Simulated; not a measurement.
# TaNbZn2: one candidate of a structure search, part 2 of 2

The task: take a trial cell of TaNbZn2 to zero force and stress.

DFT PBE, scalar-relativistic, plane waves, PAW. Earlier steps stand in the parts before.

**5. Final relaxation**

The end of the coarse run is made exact in the group found at a tolerance of 0.06 Å and reduced to its primitive cell.

Contents of input.yaml:

```yaml
crystal:
  lattice:
    - [3.9983357419, 0.0, 0.0]
    - [0.0, 3.9983357419, 0.0]
    - [0.0, 0.0, 4.0376694319]
  atoms:
    - { symbol: Ta, position: [0.5, 0.5, 0.0] }
    - { symbol: Nb, position: [0.0, 0.0, 0.0] }
    - { symbol: Zn, position: [0.0, 0.5, 0.5] }
    - { symbol: Zn, position: [0.5, 0.0, 0.5] }
basis:
  ecutwfc: 420
kpoints:
  mp_grid: { grid: [12, 12, 12] }
hamiltonian:
  xc: pbe
scf:
  occupations: { method: gaussian, width: 0.1 }
output:
  forces: true
  stress: true
  eigenvalues: true
  write_density: true
  write_potential: true
  elf: true
  volumetric_format: npy
relax:
  adjacent_minimum: "off"
  f_tol: 0.01
  max_steps: 80
  cell: { stress_tol: 0.05 }
```

The run is started by

```sh
$ dft run input.yaml --threads 1 --pin off --max-ram 2560MiB --backend cpu --events-out ev --progress --plain --runs-dir out
```

The program printed:

```text
Warning: RAYON_NUM_THREADS=1 ignored (pool sized by the plan → 1); use --threads N
[... 10 set-up lines as earlier in the session ...]
Crystal: 4 atoms, lattice volume = 64.549 Å³
Basis set: ecut = 420 eV, 1261 PW (Γ), exchange–correlation on 54×54×54 points (8 copies of the dense FFT grid, shifted against one another)
Bands: 30, of which v1, the nominal top of the filled ones, is band 25 counted from 1 (24 counted from 0)
[... 1 set-up line as earlier in the session ...]
Space group: P4/mmm (ITA 123), of the structure as read, at distance tolerance 4.0e-5 Å
k-points: 196 of 1728
[... 10 set-up lines as earlier in the session ...]
SCF iter   1: F=—  HF=-21122.735628 eV  |F-HF|=—  |Δ(HF+E_count)|=         —  Δρ=3.73e-3  dr2=1.07e-2  ethr=1.77e-3  ⟨swp⟩=5.3  Hψ=24970  notcnv=0
preconditioner: auto → Kerker (q_TF=auto, 2.615 Å⁻¹)  [metal: Δε(μ)=0.016 eV  Ē_g=7.218 eV  σ=0.100 eV  W_gap=0.09  n_scr=18 (ndim 8)  ℏωp=26.9 eV  f_vac=0.000  D(μ)=1.58/eV (n_scr^D=6)]
SCF iter   2: F=—  HF=-21122.734446 eV  |F-HF|=—  |Δ(HF+E_count)|=   1.18e-3  Δρ=2.27e-3  dr2=4.25e-3  ethr=2.15e-5  ⟨swp⟩=1.0  Hψ=7456  notcnv=0
SCF iter   3: F=—  HF=-21122.733675 eV  |F-HF|=—  |Δ(HF+E_count)|=   7.71e-4  Δρ=6.18e-4  dr2=2.48e-4  ethr=8.50e-6  ⟨swp⟩=2.1  Hψ=7149  notcnv=0
SCF iter   4: F=—  HF=-21122.733586 eV  |F-HF|=—  |Δ(HF+E_count)|=   8.91e-5  Δρ=3.04e-4  dr2=6.46e-5  ethr=4.96e-7  ⟨swp⟩=2.0  Hψ=8803  notcnv=0
SCF iter   5: F=—  HF=-21122.733602 eV  |F-HF|=—  |Δ(HF+E_count)|=   1.56e-5  Δρ=5.84e-5  dr2=2.55e-6  ethr=1.29e-7  ⟨swp⟩=2.0  Hψ=9067  notcnv=0
SCF iter   6: F=—  HF=-21122.733601 eV  |F-HF|=—  |Δ(HF+E_count)|=   7.14e-7  Δρ=1.28e-5  dr2=1.45e-7  ethr=5.10e-9  ⟨swp⟩=2.1  Hψ=8811  notcnv=0
SCF iter   7: F=-21122.733601 eV  HF=-21122.733601 eV  |F-HF|=3.87e-9  |Δ(HF+E_count)|=   2.16e-8  Δρ=3.70e-6  dr2=7.45e-9  ethr=2.00e-10  ⟨swp⟩=8.9  Hψ=36073  notcnv=0
the search or the solves at the SCF's close seem to have found levels that the self-consistency loop had missed (the run counts 1). By its estimate they hold under 1e-12 electrons; where the run keeps them, the occupations were computed again with them
SCF 1 converged in 7 iterations: F = -21122.733601 eV  dr2 = 7.45e-9
relax step   1: F+E_penalty+E_count = -21122.73360087 eV  Δ(F+E_penalty+E_count) = +0.000e0 eV  max|allowed force component| = 1.755e-29 eV/Å  Δτ_max = 0.0000 Å  P = +0.040 GPa  Ω = 64.549 Å³  (7 SCF iters, dr2 threshold 1.00e-7 eV, accepted)
Crystal: 4 atoms, lattice volume = 64.569 Å³
Basis set: ecut = 420 eV, 1269 PW (Γ), exchange–correlation on 54×54×54 points (8 copies of the dense FFT grid, shifted against one another)
[... 2 set-up lines as earlier in the session ...]
iter 1 solved again at ethr=1.74e-6 eV; its pass at ethr=3.10e-3 eV (dr2=8.69e-4 eV) is discarded
SCF iter   1: F=—  HF=-21122.737126 eV  |F-HF|=—  |Δ(HF+E_count)|=         —  Δρ=9.46e-4  dr2=8.33e-4  ethr=1.74e-6  ⟨swp⟩=2.0  Hψ=33560  notcnv=0
preconditioner: auto → Kerker (q_TF=auto, 2.614 Å⁻¹)  [metal: Δε(μ)=0.022 eV  Ē_g=7.213 eV  σ=0.100 eV  W_gap=0.12  n_scr=18 (ndim 8)  ℏωp=26.9 eV  f_vac=0.000  D(μ)=1.46/eV (n_scr^D=6)]
SCF iter   2: F=—  HF=-21122.737000 eV  |F-HF|=—  |Δ(HF+E_count)|=   1.26e-4  Δρ=5.78e-4  dr2=3.89e-4  ethr=1.67e-6  ⟨swp⟩=1.0  Hψ=5885  notcnv=0
SCF iter   3: F=—  HF=-21122.736953 eV  |F-HF|=—  |Δ(HF+E_count)|=   4.70e-5  Δρ=1.92e-4  dr2=1.76e-5  ethr=7.78e-7  ⟨swp⟩=2.2  Hψ=8624  notcnv=0
SCF iter   4: F=—  HF=-21122.736940 eV  |F-HF|=—  |Δ(HF+E_count)|=   1.27e-5  Δρ=1.03e-4  dr2=4.67e-6  ethr=3.52e-8  ⟨swp⟩=2.0  Hψ=8906  notcnv=0
iter 5 did not close the SCF: its close was put off for the readings that it lacked (scf_convergence_deferred on its scf_iter line)
SCF iter   5: F=-21122.736939 eV  HF=-21122.736939 eV  |F-HF|=1.47e-7  |Δ(HF+E_count)|=   1.21e-6  Δρ=1.47e-5  dr2=2.50e-7  ethr=9.34e-9  ⟨swp⟩=2.2  Hψ=8898  notcnv=0
SCF iter   6: F=-21122.736939 eV  HF=-21122.736939 eV  |F-HF|=3.71e-9  |Δ(HF+E_count)|=   4.95e-8  Δρ=5.65e-6  dr2=1.70e-8  ethr=5.01e-10  ⟨swp⟩=6.5  Hψ=40533  notcnv=0
SCF 2 converged in 6 iterations: F = -21122.736939 eV  dr2 = 1.70e-8
relax step   2: F+E_penalty+E_count = -21122.73693909 eV  Δ(F+E_penalty+E_count) = -3.338e-3 eV  max|allowed force component| = 2.958e-30 eV/Å  Δτ_max = 0.0000 Å  P = -0.207 GPa  Ω = 64.569 Å³  energy of the carried Pulay correction = -2.434e-5 eV  (6 SCF iters, dr2 threshold 4.00e-7 eV, accepted)
Crystal: 4 atoms, lattice volume = 64.386 Å³
Basis set: ecut = 420 eV, 1245 PW (Γ), exchange–correlation on 54×54×54 points (8 copies of the dense FFT grid, shifted against one another)
iter 1 solved again at ethr=2.85e-7 eV; its pass at ethr=3.10e-3 eV (dr2=1.43e-4 eV) is discarded
SCF iter   1: F=—  HF=-21122.737015 eV  |F-HF|=—  |Δ(HF+E_count)|=         —  Δρ=4.46e-4  dr2=1.59e-4  ethr=2.85e-7  ⟨swp⟩=2.0  Hψ=27610  notcnv=0
preconditioner: auto → Kerker (q_TF=auto, 2.616 Å⁻¹)  [metal: Δε(μ)=0.013 eV  Ē_g=7.214 eV  σ=0.100 eV  W_gap=0.07  n_scr=18 (ndim 8)  ℏωp=27.0 eV  f_vac=0.000  D(μ)=1.46/eV (n_scr^D=6)]
SCF iter   2: F=—  HF=-21122.736988 eV  |F-HF|=—  |Δ(HF+E_count)|=   2.67e-5  Δρ=1.41e-4  dr2=3.24e-5  ethr=2.85e-7  ⟨swp⟩=2.0  Hψ=8133  notcnv=0
SCF iter   3: F=—  HF=-21122.737030 eV  |F-HF|=—  |Δ(HF+E_count)|=   4.25e-5  Δρ=1.10e-4  dr2=1.33e-5  ethr=6.48e-8  ⟨swp⟩=2.0  Hψ=8392  notcnv=0
SCF iter   4: F=—  HF=-21122.737027 eV  |F-HF|=—  |Δ(HF+E_count)|=   3.36e-6  Δρ=3.04e-5  dr2=5.09e-7  ethr=2.66e-8  ⟨swp⟩=2.0  Hψ=9107  notcnv=0
iter 5 did not close the SCF: its close was put off for the readings that it lacked (scf_convergence_deferred on its scf_iter line)
SCF iter   5: F=-21122.737027 eV  HF=-21122.737027 eV  |F-HF|=1.05e-8  |Δ(HF+E_count)|=   8.11e-8  Δρ=4.54e-6  dr2=2.39e-8  ethr=1.02e-9  ⟨swp⟩=2.0  Hψ=9207  notcnv=0
SCF iter   6: F=-21122.737027 eV  HF=-21122.737027 eV  |F-HF|=1.12e-9  |Δ(HF+E_count)|=   2.65e-9  Δρ=1.71e-6  dr2=2.55e-9  ethr=4.78e-11  ⟨swp⟩=5.7  Hψ=36733  notcnv=0
SCF 3 converged in 6 iterations: F = -21122.737027 eV  dr2 = 2.55e-9
relax step   3: F+E_penalty+E_count = -21122.73702712 eV  Δ(F+E_penalty+E_count) = -8.803e-5 eV  max|allowed force component| = 5.049e-29 eV/Å  Δτ_max = 0.0000 Å  P = +0.230 GPa  Ω = 64.386 Å³  energy of the carried Pulay correction = +6.688e-5 eV  (6 SCF iters, dr2 threshold 1.51e-7 eV, rejected (line search))
Crystal: 4 atoms, lattice volume = 64.495 Å³
iter 1 solved again at ethr=9.78e-8 eV; its pass at ethr=3.10e-3 eV (dr2=4.89e-5 eV) is discarded
SCF iter   1: F=—  HF=-21122.737003 eV  |F-HF|=—  |Δ(HF+E_count)|=         —  Δρ=2.68e-4  dr2=5.38e-5  ethr=9.78e-8  ⟨swp⟩=2.0  Hψ=27591  notcnv=0
preconditioner: auto → Kerker (q_TF=auto, 2.615 Å⁻¹)  [metal: Δε(μ)=0.016 eV  Ē_g=7.219 eV  σ=0.100 eV  W_gap=0.09  n_scr=18 (ndim 8)  ℏωp=27.0 eV  f_vac=0.000  D(μ)=1.46/eV (n_scr^D=6)]
SCF iter   2: F=—  HF=-21122.737048 eV  |F-HF|=—  |Δ(HF+E_count)|=   4.55e-5  Δρ=8.09e-5  dr2=1.02e-5  ethr=9.78e-8  ⟨swp⟩=2.0  Hψ=8085  notcnv=0
SCF iter   3: F=—  HF=-21122.737043 eV  |F-HF|=—  |Δ(HF+E_count)|=   5.50e-6  Δρ=6.33e-5  dr2=4.22e-6  ethr=2.04e-8  ⟨swp⟩=2.0  Hψ=8306  notcnv=0
SCF iter   4: F=—  HF=-21122.737041 eV  |F-HF|=—  |Δ(HF+E_count)|=   1.80e-6  Δρ=1.72e-5  dr2=1.43e-7  ethr=8.43e-9  ⟨swp⟩=2.0  Hψ=9111  notcnv=0
SCF iter   5: F=—  HF=-21122.737041 eV  |F-HF|=—  |Δ(HF+E_count)|=   4.46e-8  Δρ=2.51e-6  dr2=8.53e-9  ethr=2.87e-10  ⟨swp⟩=2.0  Hψ=9204  notcnv=0
SCF iter   6: F=—  HF=-21122.737041 eV  |F-HF|=—  |Δ(HF+E_count)|=  1.49e-10  Δρ=8.32e-7  dr2=6.66e-10  ethr=1.71e-11  ⟨swp⟩=2.0  Hψ=9200  notcnv=0
SCF iter   7: F=—  HF=-21122.737041 eV  |F-HF|=—  |Δ(HF+E_count)|=  6.91e-11  Δρ=2.18e-7  dr2=4.85e-11  ethr=1.33e-12  ⟨swp⟩=2.0  Hψ=9542  notcnv=0
SCF iter   8: F=-21122.737041 eV  HF=-21122.737041 eV  |F-HF|=7.28e-12  |Δ(HF+E_count)|=  7.28e-12  Δρ=4.59e-8  dr2=1.44e-12  ethr=1.00e-12  ⟨swp⟩=5.8  Hψ=26748  notcnv=0
SCF 4 converged in 8 iterations: F = -21122.737041 eV  dr2 = 1.44e-12
relax step   4: F+E_penalty+E_count = -21122.73704123 eV  Δ(F+E_penalty+E_count) = -1.021e-4 eV  max|allowed force component| = 2.603e-29 eV/Å  Δτ_max = 0.0000 Å  P = -0.029 GPa  Ω = 64.495 Å³  energy of the carried Pulay correction = +1.256e-5 eV  (8 SCF iters, accepted)
[... 1 set-up line as earlier in the session ...]
iter 1 solved again at ethr=5.94e-9 eV; its pass at ethr=3.10e-3 eV (dr2=2.97e-6 eV) is discarded
SCF iter   1: F=—  HF=-21122.736953 eV  |F-HF|=—  |Δ(HF+E_count)|=         —  Δρ=1.63e-4  dr2=3.76e-7  ethr=5.94e-9  ⟨swp⟩=3.2  Hψ=42501  notcnv=0
preconditioner: auto → Kerker (q_TF=auto, 2.615 Å⁻¹)  [metal: Δε(μ)=0.015 eV  Ē_g=7.214 eV  σ=0.100 eV  W_gap=0.08  n_scr=18 (ndim 8)  ℏωp=27.0 eV  f_vac=0.000  D(μ)=1.46/eV (n_scr^D=6)]
SCF iter   2: F=—  HF=-21122.737035 eV  |F-HF|=—  |Δ(HF+E_count)|=   8.19e-5  Δρ=8.31e-5  dr2=1.01e-7  ethr=7.52e-10  ⟨swp⟩=1.0  Hψ=5881  notcnv=0
SCF iter   3: F=—  HF=-21122.737045 eV  |F-HF|=—  |Δ(HF+E_count)|=   1.05e-5  Δρ=4.52e-6  dr2=5.64e-9  ethr=2.03e-10  ⟨swp⟩=2.1  Hψ=7962  notcnv=0
SCF iter   4: F=—  HF=-21122.737045 eV  |F-HF|=—  |Δ(HF+E_count)|=  7.53e-10  Δρ=5.13e-7  dr2=6.66e-11  ethr=1.13e-11  ⟨swp⟩=2.0  Hψ=8971  notcnv=0
iter 5 did not close the SCF: its close was put off for the readings that it lacked (scf_convergence_deferred on its scf_iter line)
SCF iter   5: F=-21122.737045 eV  HF=-21122.737045 eV  |F-HF|=1.46e-11  |Δ(HF+E_count)|=  9.82e-11  Δρ=1.80e-7  dr2=7.72e-12  ethr=1.00e-12  ⟨swp⟩=1.0  Hψ=5882  notcnv=0
iter 6 did not close the SCF: its close was put off for the readings that it lacked (scf_convergence_deferred on its scf_iter line)
SCF iter   6: F=-21122.737045 eV  HF=-21122.737045 eV  |F-HF|=7.28e-12  |Δ(HF+E_count)|=  1.46e-11  Δρ=7.14e-8  dr2=1.86e-12  ethr=1.00e-12  ⟨swp⟩=1.0  Hψ=5880  notcnv=0
iter 7 did not close the SCF: its close was put off for the readings that it lacked (scf_convergence_deferred on its scf_iter line)
SCF iter   7: F=-21122.737045 eV  HF=-21122.737045 eV  |F-HF|=3.64e-12  |Δ(HF+E_count)|=  3.64e-12  Δρ=1.09e-8  dr2=5.12e-14  ethr=1.00e-12  ⟨swp⟩=1.0  Hψ=5880  notcnv=0
iter 8 did not close the SCF: its close was put off for the readings that it lacked (scf_convergence_deferred on its scf_iter line)
SCF iter   8: F=-21122.737045 eV  HF=-21122.737045 eV  |F-HF|=3.64e-12  |Δ(HF+E_count)|=    0.00e0  Δρ=2.95e-9  dr2=3.71e-15  ethr=1.00e-12  ⟨swp⟩=1.0  Hψ=5880  notcnv=0
SCF iter   9: F=-21122.737045 eV  HF=-21122.737045 eV  |F-HF|=3.64e-12  |Δ(HF+E_count)|=  3.64e-12  Δρ=6.59e-10  dr2=1.98e-16  ethr=1.00e-12  ⟨swp⟩=2.1  Hψ=15939  notcnv=0
SCF 5 converged in 9 iterations: F = -21122.737045 eV  dr2 = 1.98e-16
relax step   5: F+E_penalty+E_count = -21122.73704504 eV  Δ(F+E_penalty+E_count) = -3.809e-6 eV  max|allowed force component| = 2.761e-29 eV/Å  Δτ_max = 0.0000 Å  P = -0.028 GPa  Ω = 64.495 Å³  stress off target by 3.81e-2 GPa  SCF on the basis re-selected at this cell (its energy is not comparable with the rows above)  (9 SCF iters)
basis re-selected at this cell: Δ(F+E_penalty+E_count) = -3.809e-6 eV, ΔP = +0.001 GPa vs the last step (what re-selecting the basis moved, of the pressure what is left beyond the Pulay correction that the steps carried, after the strain that the cell walked since its last selection, with what the two solves' SCF thresholds leave and, on support functions, any second-order correction that the steps lacked; it is no measure of the basis error at this ecutwfc). This SCF's stress stands 3.81e-2 GPa from its target on what of the cell is left free (relax.cell.stress_tol is 5.00e-2 GPa) and its largest allowed force component is 2.76e-29 eV/Å (relax.f_tol is 1.00e-2 eV/Å): within both
SCF converged after 9 iterations
Free energy (F): -21122.737045 eV
Harris-Foulkes:  -21122.737045 eV  (|F-HF|=3.64e-12)
Internal energy: -21122.729736 eV  (E = F + TS)
E sigma→0 (E₀):  -21122.733391 eV
Entropy (-TS):   -0.007309 eV (-1.827 meV/atom)
Fermi energy:    15.485271 eV
--- Per-component energies (eV) ---
  E_band       = -41.121055
  E_kinetic    = 1022.943451
  E_local      = -4227.584332  (includes V_loc(G=0)·N_el)
  E_nonlocal   = 1348.994904
  E_hartree    = 1665.937417
  E_xc         = -671.313059
  E_vxc        = -524.747322  (∫ρ·V_xc dr)
  E_paw        = -15113.037572  (= ΣΔE_a)
  E_vpaw       = -992.602057  (= ΣTr[D̂ρ^β])
  E_aug_tail   = -0.000534  (compensation charges beyond the density's cutoff)
  E_ewald      = -5148.670012
  E_smearing   = -0.007309  (= −TS)
  E_closure    = 0.000000  (closes the sum)
  Σ components = -21122.737045   (vs F -21122.737045, Δ=0.00e0)
--- Forces (eV/Å), atoms counted from 1 ---
  atom   1  Ta     0.00000000     0.00000000     0.00000000
  atom   2  Nb     0.00000000     0.00000000     0.00000000
  atom   3  Zn     0.00000000    -0.00000000     0.00000000
  atom   4  Zn    -0.00000000     0.00000000     0.00000000
  max |Σ_I F_I| component: 9.47e-30 eV/Å
--- Stress (GPa, compression-positive) ---
       -0.038074       0.000000       0.000000
        0.000000      -0.038074       0.000000
        0.000000       0.000000      -0.008306
  P = ⅓ Tr σ = -0.0282 GPa (-0.282 kbar)
--- Band table (eV; the first three rows and the last of 196) ---
  k-point 0: bands = ["-52.3389", "-39.1516", "-18.9682", "-18.8297", "-18.8297", "-15.3449", "-15.1565", "-15.1565", "6.4984", "7.8853", "7.9959", "8.0344", "8.0846", "8.0846", "8.2349", "8.5831", "8.5831", "8.7868", "9.0269", "11.7427", "13.2731", "13.3771", "15.5859", "15.5859", "16.1331", "16.3103", "16.3103", "16.6722", "18.5321", "18.5321"]
  k-point 1: bands = ["-52.3389", "-39.1515", "-18.9701", "-18.8296", "-18.8296", "-15.3477", "-15.1564", "-15.1564", "6.5821", "7.9000", "8.0005", "8.0500", "8.0986", "8.0986", "8.2630", "8.5867", "8.5867", "8.7872", "9.0269", "11.7361", "13.1350", "13.3707", "14.9839", "14.9839", "16.2155", "16.5711", "17.0116", "17.0116", "18.4547", "18.4547"]
  k-point 2: bands = ["-52.3388", "-39.1512", "-18.9754", "-18.8293", "-18.8293", "-15.3551", "-15.1561", "-15.1561", "6.8271", "7.9399", "8.0132", "8.0967", "8.1381", "8.1381", "8.3420", "8.5966", "8.5966", "8.7884", "9.0270", "11.7164", "12.7225", "13.3533", "14.2377", "14.2377", "16.3539", "16.4608", "17.9920", "17.9920", "18.3224", "18.3224"]
  k-point 195: bands = ["-52.3376", "-39.1485", "-18.9875", "-18.8700", "-18.8700", "-15.3790", "-15.1550", "-15.1550", "7.9326", "7.9997", "7.9997", "8.0570", "8.5115", "8.5115", "8.5701", "8.5701", "8.6025", "8.6163", "10.8693", "10.8693", "13.3964", "13.7954", "13.9665", "14.0964", "15.4227", "15.4227", "17.2679", "17.6440", "17.6849", "17.7260"]
--- Relaxed structure (4 steps of the walk, 3 accepted, 1 SCFs on fresh bases) ---
  F+E_penalty+E_count = -21122.73704504 eV   max|allowed force component| = 2.761e-29 eV/Å   (the final SCF, on the basis selected at the relaxed cell)
  cell:  # Å, volume = 64.4954 Å³
    - [4.018775225505591, 1.9196555937235522e-34, 0.0]
    - [9.598277968617761e-35, 4.018775225505591, 0.0]
    - [0.0, 0.0, 3.993383788761622]
  atoms:
    - { symbol: Ta, position: [0.5000000000000001, 0.5000000000000001, 0.0] }
    - { symbol: Nb, position: [5.053054685487034e-36, -5.644721452296789e-37, 0.0] }
    - { symbol: Zn, position: [6.019566236238384e-37, 0.5000000000000001, 0.5000000000000001] }
    - { symbol: Zn, position: [0.5000000000000001, 1.9109734083296567e-37, 0.5000000000000001] }
```

It took 98 s on 1 thread of Arm Neoverse V2, shared host; peak memory 0.58 GiB.

The steps of the relaxation:

```csv
step,E - E(step 1) (eV/cell),largest force component (eV/Å),pressure (GPa),volume (Å³)
1,0.0000,0.0000,0.04,64.55
2,-0.0033,0.0000,-0.21,64.57
3,-0.0034,0.0000,0.23,64.39
4,-0.0034,0.0000,-0.03,64.50
5,-0.0034,0.0000,-0.03,64.50
```

Step 1 is the start. Step 5 repeats the geometry before it on a plane-wave basis chosen anew for that cell, so its energy need not be comparable with the rows above. Step 3 was tried and not accepted.

|  | before | after | change |
| --- | --- | --- | --- |
| a (Å) | 3.998 | 4.019 | +0.5 % |
| b (Å) | 3.998 | 4.019 | +0.5 % |
| c (Å) | 4.038 | 3.993 | -1.1 % |
| volume (Å³/atom) | 16.14 | 16.12 | -0.1 % |
| shortest distance (Å) | 2.827 | 2.833 | +0.2 % |
| space group (0.01 Å) | P4/mmm | P4/mmm | same |

Forces and stress were held to the start's 16 operations: a distortion of lower symmetry was not tested.

Density in a lattice plane of the grid's cell (edges 4.02 and 3.99 Å, at 0.000 of the third edge), which holds Nb and Zn.

Values in e/Å³, 12 rows by 12 columns:
```
 5.03  4.40  1.96  0.46  0.22  0.19  0.19  0.19  0.22  0.46  1.96  4.40
 2.85  2.05  0.82  0.30  0.23  0.23  0.24  0.23  0.23  0.30  0.82  2.05
 0.56  0.43  0.28  0.24  0.27  0.34  0.40  0.34  0.27  0.24  0.28  0.43
 0.19  0.19  0.19  0.25  0.45  1.02  1.54  1.02  0.45  0.25  0.19  0.19
 0.15  0.15  0.18  0.31  0.89  5.89 14.23  5.89  0.89  0.31  0.18  0.15
 0.17  0.15  0.18  0.35  1.29 15.22 41.12 15.22  1.29  0.35  0.18  0.15
 0.15  0.15  0.18  0.31  0.89  5.89 14.23  5.89  0.89  0.31  0.18  0.15
 0.19  0.19  0.19  0.25  0.45  1.02  1.54  1.02  0.45  0.25  0.19  0.19
 0.56  0.43  0.28  0.24  0.27  0.34  0.40  0.34  0.27  0.24  0.28  0.43
 2.85  2.05  0.82  0.30  0.23  0.23  0.24  0.23  0.23  0.30  0.82  2.05
 5.03  4.40  1.96  0.46  0.22  0.19  0.19  0.19  0.22  0.46  1.96  4.40
 4.25  4.98  2.67  0.58  0.22  0.18  0.17  0.18  0.22  0.58  2.67  4.98
```
Columns run along the first of these edges and rows up along the second, over one cell in 12 and 12 even steps from the bottom left corner. Atoms in the plane (fractional): Nb at (0.00, 0.00), Zn at (0.50, 0.50).

ELF in the same plane.

Ten even steps from '0' (0.00) to '9' (0.80):
```
357985212356665321258975
899974212456665421247999
999752123556665532125799
876421234444444443212467
332212334333333343321223
111122333322222333322111
112233332211111223333221
233333322100000122333333
444433221000000012233444
444433221000000012233444
444433221000000012233444
233333322100000122333333
112233332211111223333221
111122333322222333322111
332212334333333343321223
876421234444444443212467
999752123556665532125799
899974212456665421247999
357985212356665321258975
026885212356665321258862
```
Columns run along the first of these edges and rows up along the second, over one cell in 24 and 20 even steps from the bottom left corner. Atoms in the plane (fractional): Nb at (0.00, 0.00), Zn at (0.50, 0.50).

Both are smooth fields of the valence electrons: close to the nuclei they are not physical.

Maxima of ELF outside the ion cores: 0.52 beside Zn, off the lines to its neighbours, 1.6 Å from Zn.

**6. Variant: ecutwfc 300 eV, occupations.method methfessel_paxton, occupations.width 0.2**

Changes to input.yaml since step 5:

```diff
@@ -11,3 +11,3 @@
 basis:
-  ecutwfc: 420
+  ecutwfc: "300 eV"
 kpoints:
@@ -17,11 +17,7 @@
 scf:
-  occupations: { method: gaussian, width: 0.1 }
+  occupations: { method: methfessel_paxton, width: 0.2 }
 output:
   forces: true
+  eigenvalues: true
   stress: true
-  eigenvalues: true
-  write_density: true
-  write_potential: true
-  elf: true
-  volumetric_format: npy
 relax:
```

The run is started by

```sh
$ dft run input.yaml --threads 1 --pin off --max-ram 2560MiB --backend cpu --events-out ev --progress --plain --runs-dir out
```

The program printed (excerpt; [...] marks lines left out):

```text
Warning: basis.ecutwfc = 300 eV is below the records' recommended 420 eV, and the density's cutoff is lower with it unless basis.ecutrho_ratio is high enough to keep the records' density cutoff: compare with a run at a higher cutoff
Warning: RAYON_NUM_THREADS=1 ignored (pool sized by the plan → 1); use --threads N
[...]
[... 3 set-up lines as earlier in the session ...]
[...]
--- Relaxed structure (8 steps of the walk, 8 accepted, 4 SCFs on fresh bases) ---
  F+E_penalty+E_count = -21122.45007979 eV   max|allowed force component| = 4.635e-30 eV/Å   (the final SCF, on the basis selected at the relaxed cell)
  cell:  # Å, volume = 64.5915 Å³
    - [4.019490392508448, 5.908939874430309e-34, 0.0]
    - [5.908939874430309e-34, 4.019490392508448, 0.0]
    - [0.0, 0.0, 3.9979136699947286]
  atoms:
    - { symbol: Ta, position: [0.5, 0.5, 0.0] }
    - { symbol: Nb, position: [7.427420770592302e-35, 2.052091444637061e-35, 0.0] }
    - { symbol: Zn, position: [-2.582404940192849e-35, 0.5, 0.5] }
    - { symbol: Zn, position: [0.5, -2.8576402352252538e-36, 0.5] }
```

Wall time 1.8 min (1 thread of Arm Neoverse V2, shared host); peak memory 0.48 GiB.

```
    run     ending         energy change  pressure (GPa)  gap (eV)  force (eV/Å)  cycles     time
 step 5  converged                     0             0.0      0.00          0.00       -     98 s
variant  converged  +70.5 meV/atom (σ→0)             0.0      0.00          0.00      61  1.8 min
```

Changing the cutoff and smearing moves the energy by +70.5 meV/atom (σ→0 values), and the final volume goes from 64.50 to 64.59 Å³. More than one kind of setting changed, and this run alone doesn't tell their shares apart. The log warns that the cutoff is under what these potentials recommend, so the shift holds truncation error. The variant is not converged in its settings.

**7. What came out**

This closing draws on all 2 parts. Changes of volume or cell count from the first structure of part 1.

| quantity | value |
| --- | --- |
| symmetry at the end (tolerance 0.05 Å) | space group P4/mmm (No. 123) |
| conventional cell | a = 4.019 Å, b = 4.019 Å, c = 3.993 Å, α = 90.00°, β = 90.00°, γ = 90.00° |
| volume | 16.12 Å³/atom |
| energy over the elements | -0.03 eV/atom |
| gap on the mesh | none (metal) |

What this shows: The space group P4/mmm (No. 123) is kept, and the volume per atom grows by 8.4 % from the first guess. The formation energy of this structure is too near zero to say whether it is bound against the elements. No finished test with a distortion of lower symmetry is shown, so the end may be a saddle point. Spin-orbit coupling is left out for Ta. Other magnetic orders were not searched.
